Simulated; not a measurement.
# AlH6N3: molecular dynamics

Aim: follow the molecule's vibrations and see whether its bonds hold. The start is relaxed first. Runs: 250 steps of 0.25 fs under a Nosé-Hoover thermostat at 500 K; 250 steps of 1 fs under a Langevin thermostat at 1500 K.

Method: RKS r2SCAN-D4/6-31G.

## Step 1: The system as given

Bond lengths: Al1–N2 1.920 Å, N2–H3 1.060 Å, N2–H4 1.060 Å, Al1–N5 1.920 Å, N5–H6 1.060 Å, N5–H7 1.060 Å, Al1–N8 1.920 Å, N8–H9 1.060 Å, N8–H10 1.060 Å. Angles: Al1–N2–H3 120.0°, Al1–N2–H4 120.0°, H3–N2–H4 120.0°, N2–Al1–N5 120.0°, N2–Al1–N8 120.0°, N5–Al1–N8 120.0°, Al1–N5–H6 120.0°, Al1–N5–H7 120.0°, H6–N5–H7 120.0°, Al1–N8–H9 120.0°, Al1–N8–H10 120.0°, H9–N8–H10 120.0°.

Coordinates:

```xyz
10

Al    0.0000    0.0000    0.0000
N     0.0000    0.0000    1.9200
H    -0.8770   -0.2713    2.4500
H     0.8770    0.2713    2.4500
N     1.6627    0.0000   -0.9600
H     2.1293   -0.9179   -1.2118
H     2.1141    0.9179   -1.2382
N    -1.6627    0.0000   -0.9600
H    -2.3316   -0.8164   -0.8614
H    -1.9118    0.8164   -1.5886
```

## Step 2: Preparing the start

The input, input.yaml:

```yaml
crystal:
  periodic: [false, false, false]
  atoms:
    - { symbol: Al, position_ang: [0.0, 0.0, 0.0] }
    - { symbol: "N", position_ang: [0.0, 0.0, 1.92] }
    - { symbol: H, position_ang: [-0.877, -0.2713, 2.45] }
    - { symbol: H, position_ang: [0.877, 0.2713, 2.45] }
    - { symbol: "N", position_ang: [1.6627, 0.0, -0.96] }
    - { symbol: H, position_ang: [2.1293, -0.9179, -1.2118] }
    - { symbol: H, position_ang: [2.1141, 0.9179, -1.2382] }
    - { symbol: "N", position_ang: [-1.6627, 0.0, -0.96] }
    - { symbol: H, position_ang: [-2.3316, -0.8164, -0.8614] }
    - { symbol: H, position_ang: [-1.9118, 0.8164, -1.5886] }
basis:
  gaussian: { orbitals: "6-31G" }
hamiltonian:
  xc: r2scan
  dispersion: d4
relax:
  f_tol: 0.02
  max_steps: 40
output:
  orbitals: {}
```

Run with:

```console
$ dft run input.yaml --threads 1 --pin off --max-ram 2048MiB --backend cpu --events-out ev --progress --plain --runs-dir out
```

The program printed, shortened:

```text
Warning: RAYON_NUM_THREADS=1 ignored (pool sized by the plan → 1); use --threads N
[...]
Functional definition: r2SCAN
[...]
773 factors; integrals over basis functions are off by at most 1.7e-4 eV
[...]
mean field -11160.85059257 eV, -410.1536941806 hartree, gradient 2.8e-5 eV, S^2 0.000000; 0 other end points of the search recorded, 0 dependent functions left out
[...]
reference -11160.85060717 eV, -410.1536947171 hartree; 20, 20 occupied and 32, 32 virtual orbitals, 773 factors
relax step   1: F+E_penalty+E_count = -11160.88874912 eV  Δ(F+E_penalty+E_count) = +0.000e0 eV  max|allowed force component| = 2.094e0 eV/Å  Δτ_max = 0.0000 Å  (23 SCF iters, accepted)
[...]
relax step   4: F+E_penalty+E_count = -11162.02393681 eV  Δ(F+E_penalty+E_count) = -1.067e-1 eV  max|allowed force component| = 3.970e-1 eV/Å  Δτ_max = 0.2000 Å  (25 SCF iters, accepted)
[...]
relax step   7: F+E_penalty+E_count = -11162.19106831 eV  Δ(F+E_penalty+E_count) = -3.296e-2 eV  max|allowed force component| = 1.117e-1 eV/Å  Δτ_max = 0.2000 Å  (25 SCF iters, accepted)
[...]
relax step  10: F+E_penalty+E_count = -11162.20223142 eV  Δ(F+E_penalty+E_count) = +5.257e-4 eV  max|allowed force component| = 2.075e-1 eV/Å  Δτ_max = 0.0450 Å  (22 SCF iters, rejected (line search))
[...]
relax step  11: F+E_penalty+E_count = -11162.20302688 eV  Δ(F+E_penalty+E_count) = -2.698e-4 eV  max|allowed force component| = 9.222e-2 eV/Å  Δτ_max = 0.0220 Å  (21 SCF iters, accepted)
[...]
relax step  12: F+E_penalty+E_count = -11162.20335896 eV  Δ(F+E_penalty+E_count) = -3.321e-4 eV  max|allowed force component| = 1.422e-3 eV/Å  Δτ_max = 0.0166 Å  (21 SCF iters, accepted)
773 factors; integrals over basis functions are off by at most 1.7e-4 eV
[...]
mean field -11162.16336460 eV, -410.2019376628 hartree, gradient 6.6e-5 eV, S^2 0.000000; 1 other end points of the search recorded, 0 dependent functions left out
[...]
reference -11162.16337779 eV, -410.2019381477 hartree; 20, 20 occupied and 32, 32 virtual orbitals, 773 factors
Total energy: -11162.20337215 eV, -410.2034079134 hartree
Atom 0 at     0.000143     0.000048     0.000136 Å, force    -0.000106    -0.000216    -0.000293 eV/Å
Atom 1 at    -0.004107     0.041623     1.795584 Å, force     0.000219     0.000555     0.000175 eV/Å
Atom 2 at    -0.811175     0.272779     2.359047 Å, force    -0.000240     0.000007     0.000384 eV/Å
Atom 3 at     0.800268    -0.163254     2.372888 Å, force     0.000364     0.000159     0.000364 eV/Å
Atom 4 at     1.550708     0.122684    -0.897798 Å, force     0.000054    -0.000320     0.000181 eV/Å
Atom 5 at     1.682990    -0.184086    -1.852101 Å, force    -0.000073     0.001422    -0.000510 eV/Å
Atom 6 at     2.403553     0.507071    -0.514135 Å, force     0.000180    -0.001192     0.000423 eV/Å
Atom 7 at    -1.546577    -0.164318    -0.897660 Å, force     0.000251     0.000136    -0.000415 eV/Å
Atom 8 at    -2.402146    -0.526918    -0.499169 Å, force    -0.000163    -0.000181     0.000172 eV/Å
Atom 9 at    -1.673657     0.094371    -1.866793 Å, force    -0.000487    -0.000369    -0.000480 eV/Å
Dipole moment:     0.000029     0.000045     0.000048 e Å
```

It took 39 s on 1 thread of Arm Neoverse V2, shared host; peak memory 0.13 GiB.

Relaxation path:

| step | energy from step 1 (eV) | largest force component (eV/Å) |
| --- | --- | --- |
| 1 | 0.0000 | 2.0938 |
| 2 | -0.7953 | 1.1471 |
| 3 | -1.0285 | 0.5108 |
| 4 | -1.1352 | 0.3970 |
| 5 | -1.2207 | 0.3082 |
| 6 | -1.2694 | 0.2341 |
| 7 | -1.3023 | 0.1117 |
| 8 | -1.3043 | 0.0884 |
| 9 | -1.3140 | 0.0131 |
| 10x | -1.3135 | 0.2075 |
| 11 | -1.3143 | 0.0922 |
| 12 | -1.3146 | 0.0014 |

Step 1 is the start. 1 step was tried and not accepted (10; marked x where the table lists them).

After: Bond lengths: Al1–N2 1.796 Å, N2–H3 1.011 Å, N2–H4 1.011 Å, Al1–N5 1.796 Å, N5–H6 1.011 Å, N5–H7 1.011 Å, Al1–N8 1.796 Å, N8–H9 1.011 Å, N8–H10 1.011 Å. Angles: Al1–N2–H3 124.4°, Al1–N2–H4 124.4°, H3–N2–H4 111.3°, N2–Al1–N5 120.0°, N2–Al1–N8 120.0°, N5–Al1–N8 120.0°, Al1–N5–H6 124.3°, Al1–N5–H7 124.4°, H6–N5–H7 111.3°, Al1–N8–H9 124.4°, Al1–N8–H10 124.3°, H9–N8–H10 111.3°.

## Step 3: Run 1

250 steps of 0.25 fs under a Nosé-Hoover thermostat at 500 K, from the relaxed start.

The input, input.yaml:

```yaml
crystal:
  periodic: [false, false, false]
  atoms:
    - { symbol: Al, position_ang: [0.000143, 4.8e-05, 0.000136] }
    - { symbol: "N", position_ang: [-0.004107, 0.041623, 1.795584] }
    - { symbol: H, position_ang: [-0.811175, 0.272779, 2.359047] }
    - { symbol: H, position_ang: [0.800268, -0.163254, 2.372888] }
    - { symbol: "N", position_ang: [1.550708, 0.122684, -0.897798] }
    - { symbol: H, position_ang: [1.68299, -0.184086, -1.852101] }
    - { symbol: H, position_ang: [2.403553, 0.507071, -0.514135] }
    - { symbol: "N", position_ang: [-1.546577, -0.164318, -0.89766] }
    - { symbol: H, position_ang: [-2.402146, -0.526918, -0.499169] }
    - { symbol: H, position_ang: [-1.673657, 0.094371, -1.866793] }
basis:
  gaussian: { orbitals: "6-31G" }
hamiltonian:
  xc: r2scan
  dispersion: d4
md:
  timestep: 0.25
  n_steps: 250
  ensemble: nvt_nose_hoover
  temperature: 500.0
  initial_velocities: maxwell_boltzmann
  seed: 606667
```

Run with:

```console
$ dft run input.yaml --threads 1 --pin off --max-ram 2048MiB --backend cpu --events-out ev --progress --plain --runs-dir out
```

The program printed, shortened:

```text
Warning: RAYON_NUM_THREADS=1 ignored (pool sized by the plan → 1); use --threads N
[...]
[... 1 set-up line as earlier in the session ...]
[...]
779 factors; integrals over basis functions are off by at most 1.7e-4 eV
[...]
mean field -11162.16336106 eV, -410.2019375330 hartree, gradient 2.3e-5 eV, S^2 0.000000; 0 other end points of the search recorded, 0 dependent functions left out
[...]
reference -11162.16337425 eV, -410.2019380175 hartree; 20, 20 occupied and 32, 32 virtual orbitals, 779 factors
md step     0: t =     0.00 fs  T =   500.0 K  F+E_penalty+E_count = -11162.20335542 eV  E_kin = 0.517040 eV  conserved = -11161.68631543 eV  (21 SCF iters)
[...]
md step    18: t =     4.50 fs  T =   399.2 K  F+E_penalty+E_count = -11162.09836705 eV  E_kin = 0.412772 eV  conserved = -11161.68580837 eV  (24 SCF iters)
[...]
md step    36: t =     9.00 fs  T =   384.7 K  F+E_penalty+E_count = -11162.08315020 eV  E_kin = 0.397775 eV  conserved = -11161.68615273 eV  (23 SCF iters)
[...]
md step    54: t =    13.50 fs  T =   347.1 K  F+E_penalty+E_count = -11162.04305583 eV  E_kin = 0.358965 eV  conserved = -11161.68599933 eV  (23 SCF iters)
[...]
md step    72: t =    18.00 fs  T =   384.8 K  F+E_penalty+E_count = -11162.08046520 eV  E_kin = 0.397888 eV  conserved = -11161.68593078 eV  (23 SCF iters)
md step    73: t =    18.25 fs  T =   402.9 K  F+E_penalty+E_count = -11162.09922506 eV  E_kin = 0.416619 eV  conserved = -11161.68613516 eV  (23 SCF iters)
md step    74: t =    18.50 fs  T =   406.1 K  F+E_penalty+E_count = -11162.10249413 eV  E_kin = 0.419951 eV  conserved = -11161.68625425 eV  (23 SCF iters)
```

## Step 4: The log goes on: dynamics from the start

The log, continued, shortened:

```text
md step    75: t =    18.75 fs  T =   393.2 K  F+E_penalty+E_count = -11162.08890669 eV  E_kin = 0.406551 eV  conserved = -11161.68624709 eV  (23 SCF iters)
[...]
md step    99: t =    24.75 fs  T =   137.8 K  F+E_penalty+E_count = -11161.81949260 eV  E_kin = 0.142543 eV  conserved = -11161.68441173 eV  (22 SCF iters)
[...]
md step   123: t =    30.75 fs  T =   245.2 K  F+E_penalty+E_count = -11161.92795659 eV  E_kin = 0.253598 eV  conserved = -11161.68550631 eV  (23 SCF iters)
[...]
md step   147: t =    36.75 fs  T =   273.3 K  F+E_penalty+E_count = -11161.95303443 eV  E_kin = 0.282639 eV  conserved = -11161.68567209 eV  (22 SCF iters)
[...]
md step   171: t =    42.75 fs  T =   191.7 K  F+E_penalty+E_count = -11161.86167538 eV  E_kin = 0.198262 eV  conserved = -11161.68476420 eV  (23 SCF iters)
md step   172: t =    43.00 fs  T =   171.0 K  F+E_penalty+E_count = -11161.83991103 eV  E_kin = 0.176791 eV  conserved = -11161.68468043 eV  (23 SCF iters)
```

## Step 5: The output, continued: dynamics from the start

The log, continued, shortened:

```text
md step   173: t =    43.25 fs  T =   155.8 K  F+E_penalty+E_count = -11161.82393623 eV  E_kin = 0.161060 eV  conserved = -11161.68462769 eV  (23 SCF iters)
[...]
md step   192: t =    48.00 fs  T =   207.1 K  F+E_penalty+E_count = -11161.87124512 eV  E_kin = 0.214117 eV  conserved = -11161.68453134 eV  (23 SCF iters)
[...]
md step   211: t =    52.75 fs  T =   211.8 K  F+E_penalty+E_count = -11161.86881595 eV  E_kin = 0.218975 eV  conserved = -11161.68471737 eV  (23 SCF iters)
[...]
md step   230: t =    57.50 fs  T =   182.8 K  F+E_penalty+E_count = -11161.83152400 eV  E_kin = 0.189061 eV  conserved = -11161.68443986 eV  (23 SCF iters)
[...]
md step   249: t =    62.25 fs  T =   214.1 K  F+E_penalty+E_count = -11161.85648333 eV  E_kin = 0.221345 eV  conserved = -11161.68488531 eV  (23 SCF iters)
[...]
Atom 0 at     0.045887    -0.010500     0.029305 Å, force     0.266207     0.501782    -1.054855 eV/Å
Atom 1 at    -0.108345     0.048700     1.786192 Å, force    -0.567234    -0.262267     0.508410 eV/Å
Atom 2 at    -1.002319     0.090845     2.279956 Å, force     0.516561     0.120222    -0.216311 eV/Å
Atom 3 at     0.656897    -0.144419     2.398874 Å, force     0.338365    -0.000305     0.579894 eV/Å
Atom 4 at     1.543780     0.144302    -0.974070 Å, force     2.873941    -0.062105    -0.125270 eV/Å
Atom 5 at     1.495712    -0.231679    -1.942142 Å, force     0.134759     0.452768     0.862222 eV/Å
Atom 6 at     2.600149     0.367033    -0.731327 Å, force    -3.244439    -0.550493    -0.538947 eV/Å
Atom 7 at    -1.499859    -0.145235    -0.858195 Å, force    -0.871502    -0.637717     0.585637 eV/Å
Atom 8 at    -2.279902    -0.606425    -0.372668 Å, force     0.342248     0.289868    -0.312444 eV/Å
Atom 9 at    -1.799595     0.143040    -1.771757 Å, force     0.211094     0.148247    -0.288335 eV/Å
Dipole moment:     0.019399    -0.178874     0.059792 e Å
```

Wall time 13 min (1 thread of Arm Neoverse V2, shared host); peak memory 0.12 GiB.

## Step 6: The trajectory

One step in 13; energies are changes from step 0:

| time (fs) | T (K) | potential energy change (meV/atom) | conserved energy change (meV/atom) |
| --- | --- | --- | --- |
| 0.0 | 500 | 0.0 | 0.00 |
| 3.2 | 368 | 13.7 | 0.04 |
| 6.5 | 125 | 39.0 | 0.20 |
| 9.8 | 344 | 16.2 | 0.01 |
| 13.0 | 351 | 15.6 | 0.00 |
| 16.2 | 121 | 39.7 | 0.19 |
| 19.5 | 276 | 23.7 | 0.11 |
| 22.8 | 402 | 10.8 | 0.04 |
| 26.0 | 193 | 32.7 | 0.16 |
| 29.2 | 154 | 37.0 | 0.19 |
| 32.5 | 275 | 24.6 | 0.09 |
| 35.8 | 176 | 35.1 | 0.13 |
| 39.0 | 118 | 41.5 | 0.21 |
| 42.2 | 244 | 28.6 | 0.13 |
| 45.5 | 267 | 26.6 | 0.11 |
| 48.8 | 221 | 31.8 | 0.18 |
| 52.0 | 248 | 29.6 | 0.15 |
| 55.2 | 297 | 24.9 | 0.09 |
| 58.5 | 257 | 29.5 | 0.09 |
| 61.8 | 214 | 34.6 | 0.14 |
| 62.5 | 217 | 34.5 | 0.14 |

time (fs), T (K) and a bar:
```
      0.0        500 ##############################
      2.8        278 ############
      5.5        239 #########
      8.2        297 ##############
     10.8        139 #
     13.5        347 ##################
     16.2        121 
     19.0        365 ###################
     21.8        371 ####################
     24.5        156 ###
     27.2        347 ##################
     30.0        132 #
     32.5        275 ############
     35.2        121 
     38.0        212 #######
     40.8        323 ################
     43.5        147 ##
     46.2        317 ################
     49.0        250 ##########
     51.8        268 ############
     54.2        252 ##########
     57.0        201 ######
     59.8        295 ##############
     62.5        217 ########
```

## Step 7: Positions and forces

Extended XYZ, with forces in eV/Å:

```xyz
10
time_fs=7.8 T=215 dE=0.2972
Al    0.026   -0.004   -0.004   -0.809    0.406    0.955
N    -0.054    0.051    1.802   -0.778    0.080   -0.612
H    -0.851    0.250    2.410    0.501   -0.071   -0.428
H     0.733   -0.308    2.288    0.692   -0.187    0.900
N     1.539    0.142   -0.913    3.196    0.416    0.131
H     1.550   -0.259   -1.849    0.258    0.173    0.002
H     2.554    0.451   -0.630   -3.033   -0.786   -0.664
N    -1.528   -0.161   -0.874   -0.948   -0.524    0.735
H    -2.413   -0.477   -0.450    0.870    0.232   -0.084
H    -1.693    0.005   -1.840    0.051    0.259   -0.934
10
time_fs=15.5 T=102 dE=0.4165
Al    0.040   -0.001    0.007   -0.489    0.427    0.377
N    -0.086    0.046    1.795   -0.925    0.070    0.515
H    -0.883    0.262    2.413    0.462    0.030   -0.916
H     0.622   -0.361    2.362    0.881   -0.253    0.530
N     1.541    0.145   -0.950    3.243    0.685    1.073
H     1.510   -0.261   -1.873    0.431    0.047   -0.390
H     2.580    0.446   -0.656   -3.501   -0.955   -0.969
N    -1.520   -0.162   -0.865   -0.221   -0.431    1.731
H    -2.357   -0.432   -0.320    0.658    0.270   -0.926
H    -1.648   -0.036   -1.835   -0.539    0.111   -1.025
10
time_fs=23.5 T=298 dE=0.2170
Al    0.046    0.012    0.023    0.307   -0.022   -0.681
N    -0.103    0.021    1.805   -0.722    0.384   -0.048
H    -0.975    0.366    2.232    0.811   -0.339   -0.063
H     0.569   -0.329    2.461    0.086    0.025    0.378
N     1.544    0.129   -0.993    2.124    1.070    2.095
H     1.615   -0.176   -1.934   -0.029   -0.302   -0.934
H     2.507    0.488   -0.654   -2.345   -0.822   -0.717
N    -1.502   -0.165   -0.851   -1.253   -0.270    0.812
H    -2.379   -0.389   -0.355    0.762    0.087   -0.179
H    -1.727   -0.074   -1.820    0.259    0.188   -0.663
10
time_fs=31.2 T=318 dE=0.2002
Al    0.058    0.023    0.024    0.221   -0.520   -0.772
N    -0.117   -0.001    1.815    0.184    0.366    0.413
H    -0.978    0.428    2.146    0.028   -0.139    0.185
H     0.489   -0.231    2.604   -0.171    0.045   -0.649
N     1.548    0.113   -1.018   -1.727   -0.110    1.328
H     1.651   -0.090   -1.976   -0.104   -0.380   -1.149
H     2.359    0.512   -0.644    1.656    0.647    0.571
N    -1.507   -0.170   -0.839    0.090    0.226   -0.288
H    -2.361   -0.388   -0.351   -0.215   -0.120   -0.041
H    -1.655   -0.050   -1.840    0.037   -0.017    0.402
10
time_fs=39.0 T=118 dE=0.4145
Al    0.073    0.024    0.013   -0.564   -0.610    0.273
N    -0.135   -0.005    1.823    1.381    0.033    0.260
H    -0.977    0.415    2.154   -0.824    0.230    0.299
H     0.488   -0.169    2.631   -0.345   -0.004   -1.067
N     1.546    0.109   -1.013   -4.129   -1.682   -1.497
H     1.604   -0.054   -2.009   -0.227   -0.190    0.118
H     2.321    0.502   -0.694    4.565    2.087    1.763
N    -1.514   -0.169   -0.824    1.329    0.616   -1.325
H    -2.367   -0.430   -0.397   -0.923   -0.301    0.298
H    -1.580   -0.007   -1.841   -0.264   -0.178    0.880
10
time_fs=47.0 T=299 dE=0.2346
Al    0.075    0.014    0.009   -0.751   -0.222    0.772
N    -0.147    0.012    1.819    2.121   -0.367   -0.717
H    -1.008    0.328    2.191   -0.798    0.237    0.683
H     0.591   -0.184    2.509   -0.853    0.218   -0.389
N     1.546    0.119   -0.995   -1.383   -0.730   -2.013
H     1.504   -0.096   -2.022    0.047    0.210    1.509
H     2.425    0.471   -0.760    1.583    0.589    0.525
N    -1.506   -0.160   -0.814    0.538    0.568   -2.141
H    -2.367   -0.497   -0.470   -0.891   -0.469    0.920
H    -1.651    0.026   -1.824    0.386   -0.034    0.850
10
time_fs=54.8 T=279 dE=0.2669
Al    0.062   -0.001    0.022   -0.147    0.292   -0.258
N    -0.138    0.034    1.788    1.064   -0.372    0.870
H    -0.981    0.187    2.308   -0.555    0.193   -0.131
H     0.601   -0.179    2.459   -0.052    0.092   -0.293
N     1.551    0.136   -0.984    1.329   -0.283   -1.440
H     1.427   -0.189   -1.998    0.587    0.712    1.961
H     2.554    0.416   -0.774   -2.062   -0.544   -0.432
N    -1.507   -0.151   -0.834    0.727    0.230   -0.651
H    -2.281   -0.574   -0.362   -0.631   -0.114   -0.098
H    -1.663    0.102   -1.808   -0.260   -0.206    0.472
10
time_fs=62.5 T=217 dE=0.3446
Al    0.046   -0.011    0.029    0.266    0.502   -1.055
N    -0.108    0.049    1.786   -0.567   -0.262    0.508
H    -1.002    0.091    2.280    0.517    0.120   -0.216
H     0.657   -0.144    2.399    0.338    0.000    0.580
N     1.544    0.144   -0.974    2.874   -0.062   -0.125
H     1.496   -0.232   -1.942    0.135    0.453    0.862
H     2.600    0.367   -0.731   -3.244   -0.550   -0.539
N    -1.500   -0.145   -0.858   -0.872   -0.638    0.586
H    -2.280   -0.606   -0.373    0.342    0.290   -0.312
H    -1.800    0.143   -1.772    0.211    0.148   -0.288
```

On run 1: Against a set 500 K the second half averages 239 K with a spread of 68 K; 30 meV/atom has gone into potential energy, and a thermostat that acts over some 100 fs has not made it up in 62 fs. The conserved energy strays from its start by at most 0.25 meV/atom, 1.0 % of the mean kinetic energy, which is good for a step of 0.25 fs. The bonds all hold.

## Step 8: Run 2

250 steps of 1 fs under a Langevin thermostat at 1500 K, from the relaxed start.

Changes to input.yaml since step 3:

```diff
@@ -19,7 +19,8 @@
 md:
-  timestep: 0.25
+  timestep: 1.0
   n_steps: 250
-  ensemble: nvt_nose_hoover
-  temperature: 500.0
+  ensemble: nvt_langevin
+  temperature: 1500.0
   initial_velocities: maxwell_boltzmann
-  seed: 606667
+  seed: 434840
+  friction: 0.005
```

Run with:

```console
$ dft run input.yaml --threads 1 --pin off --max-ram 2048MiB --backend cpu --events-out ev --progress --plain --runs-dir out
```

The program printed, shortened:

```text
Warning: RAYON_NUM_THREADS=1 ignored (pool sized by the plan → 1); use --threads N
[...]
[... 1 set-up line as earlier in the session ...]
[...]
779 factors; integrals over basis functions are off by at most 1.7e-4 eV
[...]
mean field -11162.16336106 eV, -410.2019375330 hartree, gradient 2.3e-5 eV, S^2 0.000000; 0 other end points of the search recorded, 0 dependent functions left out
[...]
reference -11162.16337425 eV, -410.2019380175 hartree; 20, 20 occupied and 32, 32 virtual orbitals, 779 factors
md step     0: t =     0.00 fs  T =  1350.0 K  F+E_penalty+E_count = -11162.20335542 eV  E_kin = 1.745010 eV  (21 SCF iters)
[...]
md step    18: t =    18.00 fs  T =   920.4 K  F+E_penalty+E_count = -11161.45390953 eV  E_kin = 1.189664 eV  (23 SCF iters, 3 dispersion substeps)
[...]
md step    36: t =    36.00 fs  T =   720.0 K  F+E_penalty+E_count = -11161.16134273 eV  E_kin = 0.930639 eV  (24 SCF iters, 3 dispersion substeps)
[...]
md step    54: t =    54.00 fs  T =  1295.8 K  F+E_penalty+E_count = -11161.57390620 eV  E_kin = 1.674969 eV  (24 SCF iters, 3 dispersion substeps)
[...]
md step    72: t =    72.00 fs  T =  1373.2 K  F+E_penalty+E_count = -11161.33233958 eV  E_kin = 1.775058 eV  (23 SCF iters, 3 dispersion substeps)
md step    73: t =    73.00 fs  T =  1333.1 K  F+E_penalty+E_count = -11161.17099410 eV  E_kin = 1.723169 eV  (23 SCF iters, 3 dispersion substeps)
```

## Step 9: More of the same log: dynamics from the start

The log, continued, shortened:

```text
md step    74: t =    74.00 fs  T =  1239.5 K  F+E_penalty+E_count = -11161.05093069 eV  E_kin = 1.602192 eV  (24 SCF iters, 3 dispersion substeps)
[...]
md step    98: t =    98.00 fs  T =  1147.2 K  F+E_penalty+E_count = -11160.60522471 eV  E_kin = 1.482840 eV  (24 SCF iters, 3 dispersion substeps)
[...]
md step   122: t =   122.00 fs  T =  1396.0 K  F+E_penalty+E_count = -11160.78906971 eV  E_kin = 1.804486 eV  (22 SCF iters, 3 dispersion substeps)
[...]
md step   146: t =   146.00 fs  T =  1206.8 K  F+E_penalty+E_count = -11160.26401428 eV  E_kin = 1.559945 eV  (24 SCF iters, 3 dispersion substeps)
[...]
md step   170: t =   170.00 fs  T =  1443.3 K  F+E_penalty+E_count = -11160.49554058 eV  E_kin = 1.865548 eV  (26 SCF iters, 3 dispersion substeps)
md step   171: t =   171.00 fs  T =  1425.7 K  F+E_penalty+E_count = -11160.40244822 eV  E_kin = 1.842882 eV  (26 SCF iters, 3 dispersion substeps)
md step   172: t =   172.00 fs  T =  1550.3 K  F+E_penalty+E_count = -11160.41482520 eV  E_kin = 2.003953 eV  (23 SCF iters, 3 dispersion substeps)
```

[end of part 1 of 2]
